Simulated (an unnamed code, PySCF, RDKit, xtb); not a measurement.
# C2H6MoS2: which of the isomers drawn lies lowest?

A sample of isomers of C2H6MoS2 is drawn. Aim: find which of them has the lowest free energy at 298.15 K, then its properties. The sample is small against all isomers, and the most stable one of this formula need not be in it. One structure proposed beforehand is put among the starts (marked given), to see whether the search confirms or beats it.

Plan: many cheap relaxations first (GFN2-xTB), then density-functional screening, relaxation at PBE0-D4/def2-SVP, vibrations (at GFN2-xTB) and a final energy. The numbers are computed, not measured.

1 further run of the same task is left out (set aside as unsound or not needed).

## 1. Candidates

Isomers were drawn by moving bonds and hydrogen atoms under normal valences; this is a sample, not all of them. O–O, O–halogen and N–halogen bonds and N–N–N chains are not drawn. That gives 1 candidate.

```tsv
label	SMILES	spin
c997	[CH3][Mo]([CH3])(=[S])=[S]	singlet
```

Candidates are built by distance geometry, with a force field where one applies, in up to four conformers (letters a to d). 6 more come from a given structure, shaken or with two atoms exchanged.

## 2. First filter: tight binding

All 8 starts are relaxed the same way. One of them, c945 (given structure shaken), in full:

File start.xyz:

```xyz
11
c945
C     -2.150358     0.391895     0.503861
C      1.154773    -0.706817     0.664795
Mo     0.814066     0.309635    -0.953745
S     -0.213031    -0.781503    -2.306997
S      0.761098     1.943048    -1.204325
H     -1.922014    -0.395163     0.839774
H     -1.514560     0.836533     1.369285
H     -2.243412     1.082090    -0.005028
H      2.705652    -0.675515    -0.514866
H      0.505987    -1.539211     0.527795
H      1.734220     0.353728     1.929145
```

Started as:

```sh
xtb start.xyz --gfn 2 --opt
```

Log, shortened:

```text
* xtb version 6.7.1
[...]
          :  # basis functions                  44          :
[...]
          :  # electrons                        32          :
[...]
          :  Hamiltonian                  GFN2-xTB          :
[...]
          :  net charge                          0          :
          :  unpaired electrons                  0          :
[...]
   *** convergence criteria satisfied after 20 iterations ***
[...]
   *** GEOMETRY OPTIMIZATION CONVERGED AFTER 38 ITERATIONS ***
[...]
   *** convergence criteria satisfied after 3 iterations ***
[...]
         ::                     SUMMARY                     ::
         :::::::::::::::::::::::::::::::::::::::::::::::::::::
         :: total energy             -15.964521262619 Eh    ::
         :: gradient norm              0.000616365567 Eh/a0 ::
         :: HOMO-LUMO gap              1.447467740261 eV    ::
         ::.................................................::
         :: SCC energy               -16.103611513962 Eh    ::
         :: -> isotropic ES            0.033782340651 Eh    ::
         :: -> anisotropic ES          0.000906028126 Eh    ::
         :: -> anisotropic XC          0.005457982864 Eh    ::
         :: -> dispersion             -0.009369869557 Eh    ::
         :: repulsion energy           0.139090251343 Eh    ::
         :: add. restraining           0.000000000000 Eh    ::
         :: total charge              -0.000000000000 e     ::
         :::::::::::::::::::::::::::::::::::::::::::::::::::::
[...]
        16        2.0000           -0.3884433             -10.5701 (HOMO)
        17                         -0.3352499              -9.1226 (LUMO)
[...]
     #   Z          covCN         q      C6AA      α(0)
     1   6          3.676    -0.188    24.460     7.086
     2   6          3.676    -0.189    24.463     7.087
     3  42          3.657     0.472   374.814    46.464
     4  16          0.920    -0.277   150.947    20.781
     5  16          0.920    -0.277   150.956    20.781
     6   1          0.923     0.074     2.044     2.236
     7   1          0.923     0.074     2.039     2.233
     8   1          0.924     0.081     1.967     2.193
     9   1          0.924     0.081     1.967     2.193
    10   1          0.923     0.074     2.038     2.233
    11   1          0.923     0.074     2.043     2.235
[...]
     #   Z sym  total        # sym  WBO       # sym  WBO       # sym  WBO
 ---------------------------------------------------------------------------
     1   6      3.935 --     3      1.109     8      0.913     6      0.895
                             7      0.892
     2   6      3.934 --     3      1.109     9      0.913    11      0.896
                            10      0.890
     3  42      7.207 --     4      2.256     5      2.256     2      1.109
                             1      1.109
     4  16      2.564 --     3      2.256     5      0.169
     5  16      2.564 --     3      2.256     4      0.169
     6   1      0.995 --     1      0.895
     7   1      0.994 --     1      0.892
     8   1      0.993 --     1      0.913
     9   1      0.993 --     2      0.913
    10   1      0.994 --     2      0.890
[...]
molecular dipole:
                 x           y           z       tot (Debye)
 q only:       -0.260      -0.530       1.506
   full:       -0.358      -0.731       2.071       5.656
molecular quadrupole (traceless):
[...]
          | TOTAL ENERGY              -15.964521262619 Eh   |
          | GRADIENT NORM               0.000616365567 Eh/α |
          | HOMO-LUMO GAP               1.447467740261 eV   |
           -------------------------------------------------
[...]
```

## 3. The minima found

8 of the 8 relaxations converged; 4 ended on a minimum already found. 4 distinct structures remain:

```tsv
label	start	SMILES after	spin	energy (kcal/mol)	note
c229	altered	[CH3][C]12[S][MoH3]1[S]2 ‡	singlet	0.0	
c945	altered	[CH3][Mo]([CH3])(=[S])=[S]	singlet	37.0	
c764	altered	[CH3][Mo]([CH3])(=[S])=[S]	triplet	73.4	
c285	altered	[H].[S][Mo]1([C][SH2])[H][CH2]1 ‡	triplet	222.7	loosely bound
```

‡ marks the bonded skeleton alone, with all bonds drawn single: no Lewis structure was assigned that passes a check against the bond lengths.

GFN2-xTB has no spin polarisation, so it can't rank spin states and is rough for open shells.

## 4. Screening with a density functional

A choice of the minima (the low ones first, few conformers of a pattern, up to a cap) and the lowest that fell apart get a single point at r2SCAN-D4/def2-SVP on the tight-binding geometry, and one at HF/STO-3G for comparison. The lowest singlets are also tried as triplets at the same geometry (label ending in t). The first, c945:

File input.yaml:

```yaml
crystal:
  periodic: [false, false, false]
  atoms:
    - {symbol: C, position_ang: [-1.725099, 0.529174, 0.382525]}
    - {symbol: C, position_ang: [1.528449, -0.644846, 0.531064]}
    - {symbol: Mo, position_ang: [0.100753, 0.347420, -0.698899]}
    - {symbol: S, position_ang: [-0.254416, -0.866136, -2.436860]}
    - {symbol: S, position_ang: [0.829139, 2.321738, -1.134117]}
    - {symbol: H, position_ang: [-2.119047, -0.469250, 0.649992]}
    - {symbol: H, position_ang: [-1.552918, 1.082513, 1.325551]}
    - {symbol: H, position_ang: [-2.542048, 1.051820, -0.133407]}
    - {symbol: H, position_ang: [2.495238, -0.870986, 0.062260]}
    - {symbol: H, position_ang: [1.117038, -1.615512, 0.869084]}
    - {symbol: H, position_ang: [1.755333, -0.047216, 1.432500]}
basis:
  gaussian: {orbitals: def2-SVP}
hamiltonian: {xc: r2scan, dispersion: d4}
scf: {lower_state_search: "off"}
output: {orbitals: {seedname: orbitals}}
```

Started as:

```sh
dft run input.yaml --threads 2 --pin off --max-ram 5220MiB --events-out events.jsonl --progress --plain --runs-dir runs
```

Log, shortened:

```text
Warning: RAYON_NUM_THREADS=2 ignored (pool sized by the plan → 2); use --threads N
Functional definition: r2SCAN
  name "r2SCAN"
[...]
1377 factors; their error is unknown
[...]
mean field -25690.80575070 eV, -944.1196974848 hartree, gradient 6.7e-6 eV, S^2 0.000000; 0 other end points of the search recorded, 0 dependent functions left out
reference -25690.80577313 eV, -944.1196983089 hartree; 32, 32 occupied and 93, 93 virtual orbitals, 1377 factors
Total energy: -25690.88981695 eV, -944.1227868625 hartree
Checks for a lower state left out: stability, starts, cluster_reference, orbital_swaps, neighbouring_geometries, increment
```

Wall time 3.9 s (2 threads of Arm Neoverse V1, shared host); peak memory 0.17 GiB.

Relative energies in kcal/mol, each column from its lowest structure that stays in one piece:

```tsv
label	SMILES	spin	GFN2-xTB	HF/STO-3G	r2SCAN-D4/def2-SVP
c945	[CH3][Mo]([CH3])(=[S])=[S]	singlet	37.0	5.4	0.0
c764	[CH3][Mo]([CH3])(=[S])=[S]	triplet	73.4	0.0	51.0
c229	[CH3][C]12[S][MoH3]1[S]2 ‡	singlet	0.0	69.5	89.3
c229t	[CH3][C]12[S][MoH3]1[S]2 ‡	triplet	–	–	112.5
c285	[H].[S][Mo]1([C][SH2])[H][CH2]1 ‡	triplet	222.7	249.4	202.6
```

‡ marks the bonded skeleton alone, with all bonds drawn single: no Lewis structure was assigned that passes a check against the bond lengths.

## 5. Third filter: density-functional geometries

3 candidates are relaxed at PBE0-D4/def2-SVP (chosen among the lowest in one piece, with other spins of them). The first, c945:

Edit input.yaml of step 4 so:

```diff
@@ -1 +1,4 @@
+basis:
+  gaussian:
+    orbitals: def2-SVP
 crystal:
@@ -14,6 +17,8 @@
     - {symbol: H, position_ang: [1.755333, -0.047216, 1.432500]}
-basis:
-  gaussian: {orbitals: def2-SVP}
-hamiltonian: {xc: r2scan, dispersion: d4}
-scf: {lower_state_search: "off"}
-output: {orbitals: {seedname: orbitals}}
+hamiltonian:
+  xc: {name: PBE0}
+  dispersion: d4
+scf:
+  lower_state_search: off
+relax:
+  f_tol: 0.006
```

Started as:

```sh
dft run input.yaml --threads 2 --pin off --max-ram 5220MiB --events-out events.jsonl --progress --plain --runs-dir runs
```

Log, shortened:

```text
Warning: RAYON_NUM_THREADS=2 ignored (pool sized by the plan → 2); use --threads N
[...]
Functional definition: PBE0
  name "PBE0"
[...]
1366 factors; integrals over basis functions are off by at most 3.3e-4 eV
[...]
mean field -25681.36228002 eV, -943.7726563382 hartree, gradient 5.1e-6 eV, S^2 0.000000; 0 other end points of the search recorded, 0 dependent functions left out
[...]
reference -25681.36233113 eV, -943.7726582163 hartree; 32, 32 occupied and 93, 93 virtual orbitals, 1366 factors
relax step   1: F+E_penalty+E_count = -25681.65874104 eV  Δ(F+E_penalty+E_count) = +0.000e0 eV  max|allowed force component| = 1.400e0 eV/Å  Δτ_max = 0.0000 Å  (18 SCF iters, accepted)
[...]
relax step   7: F+E_penalty+E_count = -25681.85392682 eV  Δ(F+E_penalty+E_count) = +1.019e-5 eV  max|allowed force component| = 2.304e-2 eV/Å  Δτ_max = 0.0164 Å  (24 SCF iters, rejected (line search))
[...]
Atom 2 at     0.082599     0.309778    -0.603710 Å, force     0.000247     0.001159    -0.001473 eV/Å
Atom 3 at    -0.261308    -0.835754    -2.327789 Å, force    -0.000480    -0.000432     0.001295 eV/Å
Atom 4 at     0.803053     2.219264    -1.091389 Å, force    -0.000051    -0.000912     0.001356 eV/Å
Atom 5 at    -2.096991    -0.466800     0.647698 Å, force    -0.000296    -0.000276     0.000270 eV/Å
Atom 6 at    -1.536633     1.130666     1.299095 Å, force     0.000227     0.000278     0.000096 eV/Å
Atom 7 at    -2.493316     1.055000    -0.217573 Å, force    -0.000406    -0.000254     0.000214 eV/Å
Atom 8 at     2.489253    -0.779605    -0.002810 Å, force     0.000124     0.000492     0.000772 eV/Å
Atom 9 at     1.138153    -1.650203     0.795674 Å, force     0.000039     0.000051    -0.000105 eV/Å
Atom 10 at     1.703630    -0.050459     1.437024 Å, force     0.000022     0.000066     0.000279 eV/Å
Dipole moment:    -0.098684    -0.200244     0.579391 e Å
Checks for a lower state left out: stability, starts, cluster_reference, orbital_swaps, neighbouring_geometries, increment
```

Run time: 31 s. Hardware: 2 threads of Arm Neoverse V1, shared host; peak memory 0.28 GiB.

Energy change by step (eV): 0.0000, -0.1585, -0.1944, -0.1950, -0.1952, -0.1952, -0.1952, -0.1952.

After the run. Bond lengths: C1–Mo3 2.077 Å, C2–Mo3 2.077 Å, Mo3–S4 2.098 Å, Mo3–S5 2.098 Å, C1–H6 1.104 Å, C1–H7 1.104 Å, C1–H8 1.100 Å, C2–H9 1.100 Å, C2–H10 1.104 Å, C2–H11 1.104 Å. Some angles: C1–Mo3–C2 113.7°, C1–Mo3–S4 108.0°, C1–Mo3–S5 108.0°, C2–Mo3–S4 108.0°, C2–Mo3–S5 108.0°, S4–Mo3–S5 111.2°, Mo3–C1–H6 107.6°, Mo3–C1–H7 107.5°, Mo3–C1–H8 113.4°, Mo3–C2–H9 113.4°.

## 6. Ranking at PBE0-D4/def2-SVP

```tsv
label	spin	r2SCAN-D4/def2-SVP (kcal/mol)	PBE0-D4/def2-SVP, relaxed (kcal/mol)	time
c945	singlet	0.0	0.0	31 s
c764	triplet	51.0	39.4	2.5 min
c229	singlet	89.3	63.2	41 s
```

c945: Bond lengths: C1–Mo3 2.077 Å, C2–Mo3 2.077 Å, Mo3–S4 2.098 Å, Mo3–S5 2.098 Å, C1–H6 1.104 Å, C1–H7 1.104 Å, C1–H8 1.100 Å, C2–H9 1.100 Å, C2–H10 1.104 Å, C2–H11 1.104 Å. Some angles: C1–Mo3–C2 113.7°, C1–Mo3–S4 108.0°, C1–Mo3–S5 108.0°, C2–Mo3–S4 108.0°, C2–Mo3–S5 108.0°, S4–Mo3–S5 111.2°, Mo3–C1–H6 107.6°, Mo3–C1–H7 107.5°, Mo3–C1–H8 113.4°, Mo3–C2–H9 113.4°.

c764: Bond lengths: C1–Mo3 2.077 Å, C2–Mo3 2.077 Å, Mo3–S4 2.170 Å, Mo3–S5 2.170 Å, C1–H6 1.107 Å, C1–H7 1.107 Å, C1–H8 1.101 Å, C2–H9 1.101 Å, C2–H10 1.107 Å, C2–H11 1.107 Å. Some angles: C1–Mo3–C2 115.5°, C1–Mo3–S4 111.8°, C1–Mo3–S5 111.8°, C2–Mo3–S4 111.8°, C2–Mo3–S5 111.8°, S4–Mo3–S5 91.9°, Mo3–C1–H6 107.2°, Mo3–C1–H7 107.2°, Mo3–C1–H8 115.3°, Mo3–C2–H9 115.3°.

c229: Bond lengths: C1–C2 1.499 Å, C1–Mo3 2.107 Å, C1–S4 1.752 Å, Mo3–S4 2.281 Å, C1–S5 1.752 Å, Mo3–S5 2.281 Å, Mo3–H6 1.669 Å, Mo3–H7 1.716 Å, Mo3–H8 1.669 Å, C2–H9 1.103 Å, C2–H10 1.100 Å, C2–H11 1.100 Å. Some angles: C2–C1–Mo3 126.3°, C2–C1–S4 122.5°, C2–C1–S5 122.5°, Mo3–C1–S4 71.8°, Mo3–C1–S5 71.8°, S4–C1–S5 115.1°, C1–Mo3–S4 46.9°, C1–Mo3–S5 46.9°, S4–Mo3–S5 80.8°, C1–S4–Mo3 61.3°.

## 7. Harmonic analysis of the finalists

The lowest few in one piece go on as finalists. In this search the thermal terms come from GFN2-xTB at its own nearest minimum. The first, c945:

File start.xyz:

```xyz
11
c945
C     -1.729569     0.541074     0.385350
C      1.533551    -0.654242     0.528123
Mo     0.082599     0.309778    -0.603710
S     -0.261308    -0.835754    -2.327789
S      0.803053     2.219264    -1.091389
H     -2.096991    -0.466800     0.647698
H     -1.536633     1.130666     1.299095
H     -2.493316     1.055000    -0.217573
H      2.489253    -0.779605    -0.002810
H      1.138153    -1.650203     0.795674
H      1.703630    -0.050459     1.437024
```

Started as:

```sh
xtb start.xyz --gfn 2 --ohess tight
```

Log, shortened:

```text
* xtb version 6.7.1
[...]
          :  # basis functions                  44          :
[...]
          :  # electrons                        32          :
[...]
          :  Hamiltonian                  GFN2-xTB          :
[...]
          :  net charge                          0          :
          :  unpaired electrons                  0          :
[...]
   *** convergence criteria satisfied after 15 iterations ***
[...]
   *** GEOMETRY OPTIMIZATION CONVERGED AFTER 9 ITERATIONS ***
[...]
   *** convergence criteria satisfied after 3 iterations ***
[...]
         ::                     SUMMARY                     ::
         :::::::::::::::::::::::::::::::::::::::::::::::::::::
         :: total energy             -15.964520490838 Eh    ::
         :: gradient norm              0.000072414416 Eh/a0 ::
         :: HOMO-LUMO gap              1.448713729348 eV    ::
         ::.................................................::
         :: SCC energy               -16.103633961946 Eh    ::
         :: -> isotropic ES            0.033774949066 Eh    ::
         :: -> anisotropic ES          0.000903127723 Eh    ::
         :: -> anisotropic XC          0.005457178496 Eh    ::
         :: -> dispersion             -0.009369350330 Eh    ::
         :: repulsion energy           0.139113471109 Eh    ::
         :: add. restraining           0.000000000000 Eh    ::
         :: total charge              -0.000000000000 e     ::
         :::::::::::::::::::::::::::::::::::::::::::::::::::::
[...]
        16        2.0000           -0.3884541             -10.5704 (HOMO)
        17                         -0.3352148              -9.1217 (LUMO)
[...]
molecular dipole:
                 x           y           z       tot (Debye)
 q only:       -0.257      -0.521       1.509
   full:       -0.354      -0.717       2.076       5.654
molecular quadrupole (traceless):
[...]
          | TOTAL ENERGY              -15.964520490838 Eh   |
          | TOTAL ENTHALPY            -15.885746071361 Eh   |
          | TOTAL FREE ENERGY         -15.929721633604 Eh   |
          | GRADIENT NORM               0.000072414990 Eh/α |
[...]
```

## 8. Thermal terms of the finalists

As xtb prints them, at 298.15 K, with its own treatment of low modes:

```tsv
label	SMILES	spin	lowest mode (cm⁻¹)	zero-point (kcal/mol)	G − E (kcal/mol)
c945	[CH3][Mo]([CH3])(=[S])=[S]	singlet	47i	43.3	21.8
c764	[CH3][Mo]([CH3])(=[S])=[S]	triplet	69	44.2	22.1
c229	[CH3][C]12[S][MoH3]1[S]2 ‡	singlet	152	41.4	21.0
```

‡ marks the bonded skeleton alone, with all bonds drawn single: no Lewis structure was assigned that passes a check against the bond lengths.

c945 keeps an imaginary mode, a small one that points to a nearly free motion; the harmonic terms are rough for it.

## 9. Energies at the top level

Single points at CCSD(T)/def2-SVP on the refined geometries decide the order.

c945, CCSD(T)/def2-SVP:

File input.yaml:

```yaml
crystal:
  periodic: [false, false, false]
  atoms:
    - symbol: C
      position_ang: [-1.729569, 0.541074, 0.385350]
    - symbol: C
      position_ang: [1.533551, -0.654242, 0.528123]
    - symbol: Mo
      position_ang: [0.082599, 0.309778, -0.603710]
    - symbol: S
      position_ang: [-0.261308, -0.835754, -2.327789]
    - symbol: S
      position_ang: [0.803053, 2.219264, -1.091389]
    - symbol: H
      position_ang: [-2.096991, -0.466800, 0.647698]
    - symbol: H
      position_ang: [-1.536633, 1.130666, 1.299095]
    - symbol: H
      position_ang: [-2.493316, 1.055000, -0.217573]
    - symbol: H
      position_ang: [2.489253, -0.779605, -0.002810]
    - symbol: H
      position_ang: [1.138153, -1.650203, 0.795674]
    - symbol: H
      position_ang: [1.703630, -0.050459, 1.437024]
basis:
  gaussian:
    orbitals: def2-SVP
correlation:
  method: ccsd_t
  frozen_orbitals: {S: 5, Mo: 0, C: 1, H: 0}
```

Started as:

```sh
dft run input.yaml --threads 2 --pin off --max-ram 5220MiB --events-out events.jsonl --progress --plain --runs-dir runs
```

Log, shortened:

```text
Warning: RAYON_NUM_THREADS=2 ignored (pool sized by the plan → 2); use --threads N
Functional definition: HF
  name "HF"
[...]
1251 factors; integrals over basis functions are off by at most 1.2e-3 eV
[...]
mean field -25619.11655937 eV, -941.4851682960 hartree, gradient 2.0e-6 eV, S^2 0.000000; 3 other end points of the search recorded, 0 dependent functions left out; unrestricted orbitals would lower it
12 core orbitals not correlated: weight in the atoms' cores, before any rotation towards them, 1.000 or more for the frozen orbitals, at most 0.000 for the correlated occupied ones
reference -25619.11655937 eV, -941.4851682960 hartree; 20, 20 occupied and 93, 93 virtual orbitals, 1251 factors
second order -27.96885658 eV of doubles, -0.00000000 eV of singles
cycle   1  -24.91994130 eV  change     3.0e0 eV  update   3.4e-1
[...]
cycle  14  -27.12766357 eV  change    2.2e-5 eV  update   5.3e-6
perturbative correction -1.64086614 eV, -0.0603007184 hartree
Total energy: -25647.88508908 eV, -942.5423922627 hartree
```

Wall time 42 s (2 threads of Arm Neoverse V1, shared host); peak memory 0.82 GiB.

## 10. c945 at MP2/def2-TZVPP

File input.yaml:

```yaml
crystal:
  periodic: [false, false, false]
  atoms:
    - {symbol: C, position_ang: [-1.729569, 0.541074, 0.385350]}
    - {symbol: C, position_ang: [1.533551, -0.654242, 0.528123]}
    - {symbol: Mo, position_ang: [0.082599, 0.309778, -0.603710]}
    - {symbol: S, position_ang: [-0.261308, -0.835754, -2.327789]}
    - {symbol: S, position_ang: [0.803053, 2.219264, -1.091389]}
    - {symbol: H, position_ang: [-2.096991, -0.466800, 0.647698]}
    - {symbol: H, position_ang: [-1.536633, 1.130666, 1.299095]}
    - {symbol: H, position_ang: [-2.493316, 1.055000, -0.217573]}
    - {symbol: H, position_ang: [2.489253, -0.779605, -0.002810]}
    - {symbol: H, position_ang: [1.138153, -1.650203, 0.795674]}
    - {symbol: H, position_ang: [1.703630, -0.050459, 1.437024]}
basis:
  gaussian:
    orbitals: def2-TZVPP
magnetization:
  spin_polarized: false
  initial_magnetization: 0
correlation:
  method: mp2
  frozen_orbitals: {S: 5, Mo: 0, C: 1, H: 0}
```

Started as:

```sh
dft run input.yaml --threads 2 --pin off --max-ram 5220MiB --events-out events.jsonl --progress --plain --runs-dir runs
```

Log, shortened:

```text
Warning: RAYON_NUM_THREADS=2 ignored (pool sized by the plan → 2); use --threads N
[... 2 set-up lines as earlier in the session ...]
[...]
1699 factors; integrals over basis functions are off by at most 1.0e-3 eV
[...]
mean field -25629.84343030 eV, -941.8793735319 hartree, gradient 2.4e-6 eV, S^2 0.000000; 3 other end points of the search recorded, 0 dependent functions left out; unrestricted orbitals would lower it
12 core orbitals not correlated: weight in the atoms' cores, before any rotation towards them, 1.000 or more for the frozen orbitals, at most 0.000 for the correlated occupied ones
reference -25629.84343030 eV, -941.8793735319 hartree; 20, 20 occupied and 254, 254 virtual orbitals, 1699 factors
second order -36.54180302 eV of doubles, -0.00000000 eV of singles
Total energy: -25666.38523332 eV, -943.2222600239 hartree
```

It took 20 s on 2 threads of Arm Neoverse V1, shared host; peak memory 0.87 GiB.

(Part 1 of 2 ends here.)
